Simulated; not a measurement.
# GdBi (Fm-3m): which magnetic order lies lowest

One table from this session's results is given with a row withheld; the runs are named, their logs left out.

Computed with an electronic-structure code (DFT r²SCAN, scalar-relativistic, plane waves, PAW, unless a step's input says otherwise).

## The system as given

Symmetry: Fm-3m, No. 225, cubic system. The conventional cell has a = 6.381 Å, b = 6.381 Å, c = 6.381 Å, α = 90.00°, β = 90.00°, γ = 90.00°. Gd (site symmetry m-3m) has 6 Bi at 3.19 Å as nearest neighbours. Around Bi (site symmetry m-3m) lie 6 Gd at 3.19 Å.

As a file:

```
Gd Bi
1.0
     0.00000    3.19066    3.19066
     3.19066    0.00000    3.19066
     3.19066    3.19066    0.00000
Gd Bi
1 1
Cartesian
  0.0000 0.0000 0.0000
  3.1907 3.1907 3.1907
```

This cell comes from an earlier session at r²SCAN: 32.482 Å³/atom at 0.00 GPa, on a 10×10×10 mesh.

The first run:

The input, input.yaml:

```yaml
crystal:
  lattice:
    - [0.0, 3.1906591759, -3.1906591759]
    - [0.0, 3.1906591759, 3.1906591759]
    - [6.3813183518, 0.0, 0.0]
  atoms:
    - { symbol: Gd, position: [0.0, 0.0, 0.0], spin: 7.0 }
    - { symbol: Bi, position: [0.0, 1.0, 0.5] }
    - { symbol: Gd, position: [0.5, 0.5, 0.5], spin: 7.0 }
    - { symbol: Bi, position: [0.5, 1.5, 1.0] }
basis:
  ecutwfc: 500
  ecutrho_ratio: 4
kpoints:
  mp_grid: { grid: [6, 6, 4] }
hamiltonian:
  xc: r2scan
scf:
  occupations: { method: gaussian, width: 0.05 }
  lower_state_search: "off"
output:
  forces: true
  stress: true
  eigenvalues: true
  populations: true
magnetization:
  spin_polarized: true
```

Started as:

```bash
> dft run input.yaml --threads 4 --pin off --max-ram 10240MiB --backend cpu --events-out ev --progress --plain --runs-dir out
```

Among the steps run: Ferromagnetic, larger cell; Antiferromagnetic, propagation vector (1, 0, 0); Antiferromagnetic, propagation vector (1/2, 1/2, -1/2); No spin polarisation.

One table of the session follows, with a row left open; its other results are not shown here.

| order | above the lowest (meV/atom) | largest moment (μB) | pressure (GPa) |
| --- | --- | --- | --- |
| ferromagnetic | 5.8 | 7.05 | 0.0 |
| antiferromagnetic, propagation vector (1, 0, 0) | 7.2 | 7.06 | -0.1 |
| antiferromagnetic, propagation vector (1/2, 1/2, -1/2) | ? | ? | ? |
| no spin polarisation | 4071.9 | 0.00 | 1.7 |

Q: Estimate the row for antiferromagnetic, propagation vector (1/2, 1/2, -1/2) from the others.

The run gave: above the lowest (meV/atom): 0.0; largest moment (μB): 7.10; pressure (GPa): 0.0. In the column «above the lowest (meV/atom)» it is the lowest.

The first row is the run of the earlier session that started with parallel moments (-10879.7309 eV/atom). A larger cell is measured against the parallel state in that same cell where that was run, so that mesh errors cancel.

The work goes on in this order: antiferromagnetic, propagation vector (1/2, 1/2, -1/2), the lowest.

To keep in mind: Only these orders were tried, at zero temperature; the one found in experiment may not be among them. Spin–orbit coupling is left out, though the cell holds Bi; in elements this heavy it can shift levels and gaps by tenths of an eV. Warnings in the runs' records: stability check not made, look outside group.

Wall-clock times, where recorded: r2SCAN single point (6 runs, 2 to 4 atoms), 5.8 to 33 s each; r2SCAN cell relaxation (4 atoms), 71 s. They ran on 4 threads of Intel Xeon Platinum 8488C (Sapphire Rapids). The times give a sense of scale, and aren't a controlled comparison. The hosts were shared with other jobs. The program was a development build.
